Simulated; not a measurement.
# AgB3: a trial structure relaxed, part 3 of 4

Where does AgB3 go from the start given, Li3N type (P6/mmm, No. 191)?

DFT PBE, scalar-relativistic, plane waves, PAW.

## 7. Random kick, then relaxation

Atoms are moved at random (σ = 0.05 Å a coordinate) and the cell is strained at random by about 1.5 %.

File input.yaml:

```yaml
crystal:
  lattice:
    - [3.8115069476, 0.0171767971, -0.0520397148]
    - [-1.8908779311, 3.2241505855, 0.0554554824]
    - [-0.1369997658, 0.0894803238, 9.8982856894]
  atoms:
    - { symbol: Ag, position: [0.963162, -0.0316572347, 0.4993798361] }
    - { symbol: Ag, position: [1.000679599, -0.0018965468, 0.0044058873] }
    - { symbol: B, position: [0.000326203, 1.0084858438, 0.2470947222] }
    - { symbol: B, position: [0.0088306408, 1.0075347632, 0.7547551095] }
    - { symbol: B, position: [0.3702875298, 0.6999252226, 0.5042609832] }
    - { symbol: B, position: [0.3079969029, 0.6445369277, -0.0049387085] }
    - { symbol: B, position: [0.6771794509, 0.3378226411, -0.0015711247] }
    - { symbol: B, position: [0.6715376736, 0.335248383, 0.4966132949] }
basis:
  ecutwfc: 420
kpoints:
  mp_grid: { grid: [6, 6, 4] }
hamiltonian:
  xc: pbe
scf:
  occupations: { method: gaussian, width: 0.1 }
output:
  forces: true
  stress: true
  eigenvalues: true
relax:
  adjacent_minimum: "off"
  f_tol: 0.015
  max_steps: 120
  cell: { stress_tol: 0.15 }
```

Run with:

```
dft run input.yaml --threads 1 --pin off --max-ram 2560MiB --backend cpu --events-out ev --progress --plain --runs-dir out
```

Standard output:

```text
Warning: RAYON_NUM_THREADS=1 ignored (pool sized by the plan → 1); use --threads N
Engine: dft, x86_64-unknown-linux-gnu
Pseudopotentials: kind: paw
Pseudopotential: Ag, paw, valence charge 19, recommended cutoff 420 eV (normal), Ag.paw
Pseudopotential: B, paw, valence charge 3, recommended cutoff 420 eV (normal), B.paw
Functional definition: PBE
  parameter kappa = 0.804
  parameter beta = 0.06672455060314922
  exchange = pbe_x(kappa = kappa, mu = beta*pi^2/3)
  correlation = pbe_c(beta = beta)
Crystal: 8 atoms, lattice volume = 121.927 Å³
Basis set: ecut = 420 eV, 2395 PW (Γ), exchange–correlation on 54×50×144 points (8 copies of the dense FFT grid, shifted against one another)
Bands: 36, of which v1, the nominal top of the filled ones, is band 28 counted from 1 (27 counted from 0)
Symmetry: 1 space group operations
Space group: P1 (ITA 1), of the structure as read, at distance tolerance 5.0e-5 Å
k-points: 76 of 144 (time reversal used)
Non-local potential: Ag, projectors of the file, l = 0: 3, l = 1: 2, l = 2: 2, l = 3: 1
Non-local potential: B, projectors of the file, l = 0: 2, l = 1: 2, l = 2: 1
PAW form: soft (Blöchl's): semilocal exchange-correlation on the pseudo side does not see the compensation charge
PAW one-centre angular grid: Ag, 590 points (default); XC on 64 Gauss nodes
PAW one-centre angular grid: B, 110 points (default); XC on 64 Gauss nodes
Initial density: superposition of atomic densities (neutral atoms: chi_scale 0, normalization atom), corrected by the library's trained network
Initial wavefunctions: pseudopotential atomic-orbital guess
Functional: x = pbe(κ = 0.804, μ = 0.2195149727645171), c = pbe(β = 0.06672455060314922)
SCF iter   1: F=—  HF=-16098.522734 eV  |F-HF|=—  |Δ(HF+E_count)|=         —  Δρ=6.59e-3  dr2=1.03e-1  ethr=1.77e-3  ⟨swp⟩=5.7  Hψ=10427  notcnv=0
preconditioner: auto → Kerker (q_TF=auto, 2.396 Å⁻¹)  [metal: Δε(μ)=0.044 eV  Ē_g=7.577 eV  σ=0.100 eV  W_gap=0.24  n_scr=36 (ndim 8)  ℏωp=21.3 eV  f_vac=0.000  D(μ)=1.76/eV (n_scr^D=4)]
SCF iter   2: F=—  HF=-16098.510884 eV  |F-HF|=—  |Δ(HF+E_count)|=   1.19e-2  Δρ=3.14e-3  dr2=2.38e-2  ethr=1.84e-4  ⟨swp⟩=1.0  Hψ=3344  notcnv=0
SCF iter   3: F=—  HF=-16098.510210 eV  |F-HF|=—  |Δ(HF+E_count)|=   6.73e-4  Δρ=1.09e-3  dr2=1.75e-3  ethr=4.25e-5  ⟨swp⟩=2.0  Hψ=2945  notcnv=0
SCF iter   4: F=—  HF=-16098.510373 eV  |F-HF|=—  |Δ(HF+E_count)|=   1.63e-4  Δρ=4.27e-4  dr2=4.07e-4  ethr=3.13e-6  ⟨swp⟩=2.0  Hψ=3795  notcnv=0
SCF iter   5: F=—  HF=-16098.510414 eV  |F-HF|=—  |Δ(HF+E_count)|=   4.09e-5  Δρ=1.38e-4  dr2=2.84e-5  ethr=7.27e-7  ⟨swp⟩=2.4  Hψ=3853  notcnv=0
SCF iter   6: F=—  HF=-16098.510416 eV  |F-HF|=—  |Δ(HF+E_count)|=   1.54e-6  Δρ=4.03e-5  dr2=6.48e-6  ethr=5.08e-8  ⟨swp⟩=2.5  Hψ=4151  notcnv=0  defer=53
SCF iter   7: F=—  HF=-16098.510417 eV  |F-HF|=—  |Δ(HF+E_count)|=   1.47e-6  Δρ=2.10e-5  dr2=9.44e-7  ethr=1.16e-8  ⟨swp⟩=2.0  Hψ=2925  notcnv=0  defer=59
SCF iter   8: F=—  HF=-16098.510417 eV  |F-HF|=—  |Δ(HF+E_count)|=   3.91e-7  Δρ=1.29e-5  dr2=3.27e-7  ethr=1.69e-9  ⟨swp⟩=2.0  Hψ=3914  notcnv=0  defer=63
SCF iter   9: F=-16098.510417 eV  HF=-16098.510418 eV  |F-HF|=7.06e-8  |Δ(HF+E_count)|=   5.50e-8  Δρ=6.65e-6  dr2=9.02e-8  ethr=1.79e-10  ⟨swp⟩=6.9  Hψ=11170  notcnv=0
SCF 1 converged in 9 iterations: F = -16098.510417 eV  dr2 = 9.02e-8
relax step   1: F+E_penalty+E_count = -16098.51041745 eV  Δ(F+E_penalty+E_count) = +0.000e0 eV  max|allowed force component| = 2.413e0 eV/Å  Δτ_max = 0.0000 Å  P = -1.558 GPa  Ω = 121.927 Å³  (9 SCF iters, dr2 threshold 1.00e-7 eV, accepted)
[... from here on, the SCF cycles and remarks between the steps are left out ...]
relax step   2: F+E_penalty+E_count = -16098.91366583 eV  Δ(F+E_penalty+E_count) = -4.032e-1 eV  max|allowed force component| = 1.070e0 eV/Å  Δτ_max = 0.1956 Å  P = +0.093 GPa  Ω = 116.870 Å³  energy of the carried Pulay correction = +3.665e-3 eV  (8 SCF iters, dr2 threshold 8.00e-7 eV, accepted)
relax step   3: F+E_penalty+E_count = -16099.39729641 eV  Δ(F+E_penalty+E_count) = -4.836e-1 eV  max|allowed force component| = 9.369e-1 eV/Å  Δτ_max = 0.1964 Å  P = +0.686 GPa  Ω = 113.435 Å³  energy of the carried Pulay correction = +6.246e-3 eV  (8 SCF iters, dr2 threshold 8.00e-7 eV, accepted)
relax step   4: F+E_penalty+E_count = -16100.76644968 eV  Δ(F+E_penalty+E_count) = -1.369e0 eV  max|allowed force component| = 1.216e0 eV/Å  Δτ_max = 0.1966 Å  P = +1.275 GPa  Ω = 109.916 Å³  energy of the carried Pulay correction = +8.968e-3 eV  (9 SCF iters, dr2 threshold 8.00e-7 eV, accepted)
relax step   5: F+E_penalty+E_count = -16102.89280421 eV  Δ(F+E_penalty+E_count) = -2.126e0 eV  max|allowed force component| = 2.027e0 eV/Å  Δτ_max = 0.1940 Å  P = +0.787 GPa  Ω = 105.887 Å³  energy of the carried Pulay correction = +1.219e-2 eV  (9 SCF iters, dr2 threshold 8.00e-7 eV, accepted)
relax step   6: F+E_penalty+E_count = -16105.70417293 eV  Δ(F+E_penalty+E_count) = -2.811e0 eV  max|allowed force component| = 2.404e0 eV/Å  Δτ_max = 0.1997 Å  P = -0.906 GPa  Ω = 101.512 Å³  energy of the carried Pulay correction = +1.582e-2 eV  (9 SCF iters, dr2 threshold 8.00e-7 eV, accepted)
relax step   7: F+E_penalty+E_count = -16107.09385453 eV  Δ(F+E_penalty+E_count) = -1.390e0 eV  max|allowed force component| = 3.989e0 eV/Å  Δτ_max = 0.1946 Å  P = +8.002 GPa  Ω = 96.847 Å³  energy of the carried Pulay correction = +1.985e-2 eV  (9 SCF iters, dr2 threshold 8.00e-7 eV, accepted)
relax step   8: F+E_penalty+E_count = -16107.92133341 eV  Δ(F+E_penalty+E_count) = -8.275e-1 eV  max|allowed force component| = 2.218e0 eV/Å  Δτ_max = 0.1940 Å  P = +1.716 GPa  Ω = 100.002 Å³  energy of the carried Pulay correction = +1.710e-2 eV  (7 SCF iters, dr2 threshold 8.00e-7 eV, accepted)
relax step   9: F+E_penalty+E_count = -16108.29715501 eV  Δ(F+E_penalty+E_count) = -3.758e-1 eV  max|allowed force component| = 1.267e0 eV/Å  Δτ_max = 0.0935 Å  P = +5.435 GPa  Ω = 98.233 Å³  energy of the carried Pulay correction = +1.863e-2 eV  (7 SCF iters, dr2 threshold 8.00e-7 eV, accepted)
relax step  10: F+E_penalty+E_count = -16108.63201093 eV  Δ(F+E_penalty+E_count) = -3.349e-1 eV  max|allowed force component| = 1.083e0 eV/Å  Δτ_max = 0.2000 Å  P = +2.301 GPa  Ω = 99.898 Å³  energy of the carried Pulay correction = +1.719e-2 eV  (7 SCF iters, dr2 threshold 8.00e-7 eV, accepted)
relax step  11: F+E_penalty+E_count = -16109.09144275 eV  Δ(F+E_penalty+E_count) = -4.594e-1 eV  max|allowed force component| = 1.130e0 eV/Å  Δτ_max = 0.1952 Å  P = -2.333 GPa  Ω = 101.526 Å³  energy of the carried Pulay correction = +1.581e-2 eV  (9 SCF iters, dr2 threshold 8.00e-7 eV, accepted)
relax step  12: F+E_penalty+E_count = -16109.63140645 eV  Δ(F+E_penalty+E_count) = -5.400e-1 eV  max|allowed force component| = 1.348e0 eV/Å  Δτ_max = 0.1955 Å  P = -3.274 GPa  Ω = 101.642 Å³  energy of the carried Pulay correction = +1.571e-2 eV  (8 SCF iters, dr2 threshold 8.00e-7 eV, accepted)
relax step  13: F+E_penalty+E_count = -16109.83395000 eV  Δ(F+E_penalty+E_count) = -2.025e-1 eV  max|allowed force component| = 3.199e0 eV/Å  Δτ_max = 0.1994 Å  P = -1.086 GPa  Ω = 100.697 Å³  energy of the carried Pulay correction = +1.651e-2 eV  (8 SCF iters, dr2 threshold 8.00e-7 eV, accepted)
relax step  14: F+E_penalty+E_count = -16110.57019036 eV  Δ(F+E_penalty+E_count) = -7.362e-1 eV  max|allowed force component| = 2.127e0 eV/Å  Δτ_max = 0.1562 Å  P = +4.985 GPa  Ω = 95.055 Å³  energy of the carried Pulay correction = +2.144e-2 eV  (9 SCF iters, dr2 threshold 8.00e-7 eV, accepted)
relax step  15: F+E_penalty+E_count = -16110.17219295 eV  Δ(F+E_penalty+E_count) = +3.980e-1 eV  max|allowed force component| = 3.565e0 eV/Å  Δτ_max = 0.1941 Å  P = -0.008 GPa  Ω = 94.863 Å³  energy of the carried Pulay correction = +2.162e-2 eV  (8 SCF iters, dr2 threshold 8.00e-7 eV, rejected (line search))
relax step  16: F+E_penalty+E_count = -16110.91948582 eV  Δ(F+E_penalty+E_count) = -3.493e-1 eV  max|allowed force component| = 7.870e-1 eV/Å  Δτ_max = 0.0943 Å  P = +0.583 GPa  Ω = 95.698 Å³  energy of the carried Pulay correction = +2.087e-2 eV  (12 SCF iters, accepted)
relax step  17: F+E_penalty+E_count = -16111.09360580 eV  Δ(F+E_penalty+E_count) = -1.741e-1 eV  max|allowed force component| = 4.555e-1 eV/Å  Δτ_max = 0.0868 Å  P = +0.114 GPa  Ω = 94.428 Å³  energy of the carried Pulay correction = +2.201e-2 eV  (7 SCF iters, dr2 threshold 8.00e-7 eV, accepted)
relax step  18: F+E_penalty+E_count = -16111.37462254 eV  Δ(F+E_penalty+E_count) = -2.810e-1 eV  max|allowed force component| = 5.937e-1 eV/Å  Δτ_max = 0.1134 Å  P = -1.019 GPa  Ω = 92.254 Å³  energy of the carried Pulay correction = +2.399e-2 eV  (7 SCF iters, dr2 threshold 8.00e-7 eV, accepted)
relax step  19: F+E_penalty+E_count = -16111.96315905 eV  Δ(F+E_penalty+E_count) = -5.885e-1 eV  max|allowed force component| = 1.673e0 eV/Å  Δτ_max = 0.1427 Å  P = -1.769 GPa  Ω = 88.611 Å³  energy of the carried Pulay correction = +2.740e-2 eV  (7 SCF iters, dr2 threshold 8.00e-7 eV, accepted)
relax step  20: F+E_penalty+E_count = -16112.72615429 eV  Δ(F+E_penalty+E_count) = -7.630e-1 eV  max|allowed force component| = 2.221e0 eV/Å  Δτ_max = 0.1547 Å  P = -0.014 GPa  Ω = 84.470 Å³  energy of the carried Pulay correction = +3.143e-2 eV  (8 SCF iters, dr2 threshold 8.00e-7 eV, accepted)
relax step  21: F+E_penalty+E_count = -16113.02822495 eV  Δ(F+E_penalty+E_count) = -3.021e-1 eV  max|allowed force component| = 1.341e0 eV/Å  Δτ_max = 0.1947 Å  P = +6.530 GPa  Ω = 80.599 Å³  energy of the carried Pulay correction = +3.534e-2 eV  (7 SCF iters, dr2 threshold 8.00e-7 eV, accepted)
relax step  22: F+E_penalty+E_count = -16113.28004495 eV  Δ(F+E_penalty+E_count) = -2.518e-1 eV  max|allowed force component| = 3.018e-1 eV/Å  Δτ_max = 0.1293 Å  P = -1.119 GPa  Ω = 84.202 Å³  energy of the carried Pulay correction = +3.170e-2 eV  (8 SCF iters, dr2 threshold 8.00e-7 eV, accepted)
relax step  23: F+E_penalty+E_count = -16113.31006035 eV  Δ(F+E_penalty+E_count) = -3.002e-2 eV  max|allowed force component| = 3.342e-2 eV/Å  Δτ_max = 0.0608 Å  P = +0.145 GPa  Ω = 83.297 Å³  energy of the carried Pulay correction = +3.260e-2 eV  (6 SCF iters, dr2 threshold 8.00e-7 eV, accepted)
relax step  24: F+E_penalty+E_count = -16113.31172214 eV  Δ(F+E_penalty+E_count) = -1.662e-3 eV  max|allowed force component| = 1.221e-2 eV/Å  Δτ_max = 0.0057 Å  P = +0.006 GPa  Ω = 83.332 Å³  energy of the carried Pulay correction = +3.256e-2 eV  (5 SCF iters, dr2 threshold 8.00e-7 eV, accepted)
relax step  25: F+E_penalty+E_count = -16113.31177421 eV  Δ(F+E_penalty+E_count) = -5.207e-5 eV  max|allowed force component| = 1.058e-2 eV/Å  Δτ_max = 0.0022 Å  P = -0.014 GPa  Ω = 83.342 Å³  energy of the carried Pulay correction = +3.255e-2 eV  (4 SCF iters, dr2 threshold 1.48e-7 eV, accepted)
relax step  26: F+E_penalty+E_count = -16113.36080279 eV  Δ(F+E_penalty+E_count) = -4.903e-2 eV  max|allowed force component| = 1.243e-2 eV/Å  Δτ_max = 0.0000 Å  P = +0.661 GPa  Ω = 83.342 Å³  stress off target by 2.22e0 GPa  SCF on the basis re-selected at this cell (its energy is not comparable with the rows above)  (6 SCF iters)
relax step  27: F+E_penalty+E_count = -16113.36759601 eV  Δ(F+E_penalty+E_count) = -6.793e-3 eV  max|allowed force component| = 1.231e-2 eV/Å  Δτ_max = 0.0058 Å  P = +0.110 GPa  Ω = 83.893 Å³  energy of the carried Pulay correction = -6.419e-4 eV  (6 SCF iters, dr2 threshold 8.00e-7 eV, accepted)
relax step  28: F+E_penalty+E_count = -16113.36559453 eV  Δ(F+E_penalty+E_count) = +2.001e-3 eV  max|allowed force component| = 9.474e-2 eV/Å  Δτ_max = 0.0132 Å  P = -0.109 GPa  Ω = 84.126 Å³  energy of the carried Pulay correction = -9.067e-4 eV  (5 SCF iters, dr2 threshold 8.00e-7 eV, rejected (line search))
relax step  29: F+E_penalty+E_count = -16113.36799103 eV  Δ(F+E_penalty+E_count) = -3.950e-4 eV  max|allowed force component| = 4.813e-3 eV/Å  Δτ_max = 0.0013 Å  P = +0.049 GPa  Ω = 83.992 Å³  energy of the carried Pulay correction = -7.492e-4 eV  (8 SCF iters, accepted)
relax step  30: F+E_penalty+E_count = -16113.36801290 eV  Δ(F+E_penalty+E_count) = -2.187e-5 eV  max|allowed force component| = 5.906e-4 eV/Å  Δτ_max = 0.0009 Å  P = +0.003 GPa  Ω = 84.060 Å³  energy of the carried Pulay correction = -8.240e-4 eV  (4 SCF iters, dr2 threshold 1.37e-7 eV, accepted)
relax step  31: F+E_penalty+E_count = -16113.36891797 eV  Δ(F+E_penalty+E_count) = -9.051e-4 eV  max|allowed force component| = 8.715e-4 eV/Å  Δτ_max = 0.0000 Å  P = +0.013 GPa  Ω = 84.060 Å³  stress off target by 4.03e-2 GPa  SCF on the basis re-selected at this cell (its energy is not comparable with the rows above)  (5 SCF iters)
basis re-selected at this cell: Δ(F+E_penalty+E_count) = -9.051e-4 eV, ΔP = +0.010 GPa vs the last step (what re-selecting the basis moved, of the pressure what is left beyond the Pulay correction that the steps carried, after the strain that the cell walked since its last selection, with what the two solves' SCF thresholds leave and, on support functions, any second-order correction that the steps lacked; it is no measure of the basis error at this ecutwfc). This SCF's stress stands 4.03e-2 GPa from its target on what of the cell is left free (relax.cell.stress_tol is 1.50e-1 GPa) and its largest allowed force component is 8.71e-4 eV/Å (relax.f_tol is 1.50e-2 eV/Å): within both
SCF converged after 5 iterations
Free energy (F): -16113.368918 eV
Harris-Foulkes:  -16113.368918 eV  (|F-HF|=5.82e-11)
Internal energy: -16113.361880 eV  (E = F + TS)
E sigma→0 (E₀):  -16113.365399 eV
Entropy (-TS):   -0.007038 eV (-0.880 meV/atom)
Fermi energy:    11.795367 eV
--- Per-component energies (eV) ---
  E_band       = -601.014471
  E_kinetic    = 1341.040006
  E_local      = -6082.765379  (includes V_loc(G=0)·N_el)
  E_nonlocal   = 228.724330
  E_hartree    = 2722.016466
  E_xc         = -560.479455
  E_vxc        = -696.005842  (∫ρ·V_xc dr)
  E_paw        = -8273.919973  (= ΣΔE_a)
  E_vpaw       = -836.041088  (= ΣTr[D̂ρ^β])
  E_aug_tail   = 0.000612  (compensation charges beyond the density's cutoff)
  E_ewald      = -5487.978485
  E_smearing   = -0.007038  (= −TS)
  E_closure    = 0.000000  (closes the sum)
  Σ components = -16113.368918   (vs F -16113.368918, Δ=0.00e0)
--- Forces (eV/Å), atoms counted from 1 ---
  atom   1  Ag     0.00077116    -0.00047422     0.00009620
  atom   2  Ag     0.00087151    -0.00032234    -0.00006545
  atom   3  B     -0.00028929     0.00012902     0.00039733
  atom   4  B     -0.00030792     0.00011753     0.00025721
  atom   5  B     -0.00023693     0.00009243    -0.00050767
  atom   6  B     -0.00021998     0.00013350    -0.00028047
  atom   7  B     -0.00025802     0.00011459     0.00004864
  atom   8  B     -0.00033012     0.00020901     0.00005561
  max |Σ_I F_I| component: 1.41e-6 eV/Å
--- Stress (GPa, compression-positive) ---
        0.027594      -0.018270       0.001508
       -0.018272       0.013532      -0.001741
        0.001508      -0.001741      -0.001457
  P = ⅓ Tr σ = 0.0132 GPa (0.132 kbar)
--- Band table (eV; the first three rows and the last of 76) ---
  k-point 0: bands = ["-80.6803", "-80.6802", "-44.2008", "-44.2003", "-44.1489", "-44.1437", "-44.0808", "-44.0805", "-1.8476", "-0.4391", "1.3687", "4.8393", "5.2873", "5.6950", "5.8850", "6.3367", "6.6458", "7.1121", "7.2188", "7.4836", "7.6614", "7.6760", "8.0310", "8.6141", "9.2397", "9.3532", "11.1166", "11.1720", "13.0702", "13.8378", "14.9314", "15.6633", "15.8263", "17.8094", "18.0406", "18.2190"]
[... 3 lines left out ...]
--- Relaxed structure (29 steps of the walk, 27 accepted, 2 SCFs on fresh bases) ---
  F+E_penalty+E_count = -16113.36891797 eV   max|allowed force component| = 8.715e-4 eV/Å   (the final SCF, on the basis selected at the relaxed cell)
  cell:  # Å, volume = 84.0599 Å³
    - [4.213579482539611, -0.7684186393330391, 0.017193127707659517]
    - [-2.755110216685237, 3.2785930995190937, -0.017248300945313266]
    - [-0.026800392175709953, 0.015790787205280016, 7.18598510028894]
  atoms:
    - { symbol: Ag, position: [0.9215725037971825, 0.07848555764673532, 0.6249996552491048] }
    - { symbol: Ag, position: [0.9215023218319852, 0.07841624002961702, 0.125005310431893] }
    - { symbol: B, position: [0.1845270520326113, 0.8154837537024504, 0.2523714961278162] }
    - { symbol: B, position: [0.18452915319817179, 0.8154883989961085, 0.752372068449256] }
    - { symbol: B, position: [0.18452091770699575, 0.8154897508366457, 0.49762715432928084] }
    - { symbol: B, position: [0.18451616089337972, 0.8154896780197377, -0.002374396371079382] }
    - { symbol: B, position: [0.7094144538445134, 0.29057579772940095, -0.12500068355012736] }
    - { symbol: B, position: [0.7094174366951583, 0.2905708229393036, 0.3749993953338564] }
```

It took 7.7 min on 1 thread of Intel Xeon 6975P-C (Granite Rapids), shared host; peak memory 0.58 GiB.

The steps of the relaxation:

```csv
step,E - E(step 1) (eV/cell),largest force component (eV/Å),pressure (GPa),volume (Å³)
1,0.0000,2.4131,-1.56,121.93
2,-0.4032,1.0695,0.09,116.87
3,-0.8869,0.9369,0.69,113.43
4,-2.2560,1.2160,1.27,109.92
5,-4.3824,2.0266,0.79,105.89
6,-7.1938,2.4039,-0.91,101.51
7,-8.5834,3.9888,8.00,96.85
8,-9.4109,2.2184,1.72,100.00
9,-9.7867,1.2674,5.44,98.23
10,-10.1216,1.0832,2.30,99.90
11,-10.5810,1.1296,-2.33,101.53
12,-11.1210,1.3484,-3.27,101.64
13,-11.3235,3.1988,-1.09,100.70
14,-12.0598,2.1267,4.99,95.06
15,-11.6618,3.5646,-0.01,94.86
16,-12.4091,0.7870,0.58,95.70
17,-12.5832,0.4555,0.11,94.43
18,-12.8642,0.5937,-1.02,92.25
19,-13.4527,1.6729,-1.77,88.61
20,-14.2157,2.2206,-0.01,84.47
21,-14.5178,1.3409,6.53,80.60
22,-14.7696,0.3018,-1.12,84.20
23,-14.7996,0.0334,0.14,83.30
24,-14.8013,0.0122,0.01,83.33
25,-14.8014,0.0106,-0.01,83.34
26,-14.8504,0.0124,0.66,83.34
27,-14.8572,0.0123,0.11,83.89
28,-14.8552,0.0947,-0.11,84.13
29,-14.8576,0.0048,0.05,83.99
30,-14.8576,0.0006,0.00,84.06
31,-14.8585,0.0009,0.01,84.06
```

Step 1 is the start. Steps 26, 31 each repeat the geometry before them on a plane-wave basis chosen anew, so the energy can jump there without any move. Steps 15, 28 were tried and not accepted.

|  | before | after | change |
| --- | --- | --- | --- |
| a (Å) | 3.812 | 4.283 | +12.4 % |
| b (Å) | 3.738 | 4.283 | +14.6 % |
| c (Å) | 9.900 | 7.186 | -27.4 % |
| α (°) | 88.30 | 90.00 | +1.9 % |
| β (°) | 91.57 | 90.00 | -1.7 % |
| γ (°) | 120.14 | 140.38 | +16.8 % |
| volume (Å³/atom) | 15.24 | 10.51 | -31.1 % |
| shortest distance (Å) | 1.960 | 1.710 | -12.8 % |
| space group (0.01 Å) | P1 | Amm2 | changed |

Change from the reference: -1811.2 meV/atom, -28.5 % in volume, space group Amm2 at a tolerance of 0.1 Å. It fell into a lower structure: the start was a saddle or a shallow minimum. That structure is relaxed properly next.

## 8. Probe: one point at the start (the lower structure)

File input.yaml:

```yaml
crystal:
  lattice:
    - [3.5930262131, 0.0, 0.0]
    - [0.0, 1.4515602315, 4.0293338888]
    - [0.0, -1.4515602315, 4.0293338888]
  atoms:
    - { symbol: Ag, position: [0.5, 0.0784508988, 0.0784508988] }
    - { symbol: B, position: [0.2452614011, 0.8154731427, 0.8154731427] }
    - { symbol: B, position: [0.7547385989, 0.8154731427, 0.8154731427] }
    - { symbol: B, position: [0.0, 0.2905728384, 0.2905728384] }
basis:
  ecutwfc: 420
kpoints:
  mp_grid: { grid: [6, 6, 6] }
hamiltonian:
  xc: pbe
scf:
  occupations: { method: gaussian, width: 0.1 }
  lower_state_search: "off"
output:
  forces: true
  stress: true
  eigenvalues: true
```

Run with:

```
dft run input.yaml --threads 1 --pin off --max-ram 2560MiB --backend cpu --events-out ev --progress --plain --runs-dir out
```

Standard output, cut to the lines that bear on the results:

```text
Warning: RAYON_NUM_THREADS=1 ignored (pool sized by the plan → 1); use --threads N
[...]
[... 4 set-up lines as earlier in the session ...]
[...]
Crystal: 4 atoms, lattice volume = 42.030 Å³
[...]
  atom   4  B      0.00000000     0.00000000     0.01953706
[...]
--- Stress (GPa, compression-positive) ---
       -0.840920       0.000000       0.000000
        0.000000       0.253055       0.000000
        0.000000       0.000000       1.056003
  P = ⅓ Tr σ = 0.1560 GPa (1.560 kbar)
--- Band table (eV; the first three rows and the last of 52) ---
  k-point 0: bands = ["-80.6656", "-44.1830", "-44.1297", "-44.0727", "-1.8440", "4.8429", "5.6966", "6.3482", "6.6525", "7.1164", "7.6816", "8.0355", "8.6189", "9.3610", "13.0727", "17.8142", "18.2207", "18.4353"]
[...]
```

Run time: 1.9 s. Hardware: 1 thread of Intel Xeon 6975P-C (Granite Rapids), shared host; peak memory 0.39 GiB.

From the probe: pressure 0.2 GPa, largest force 0.04 eV/Å, gap on this mesh none (metal). By this gap the next run takes a mesh of 14×16×16.

[end of part 3 of 4]
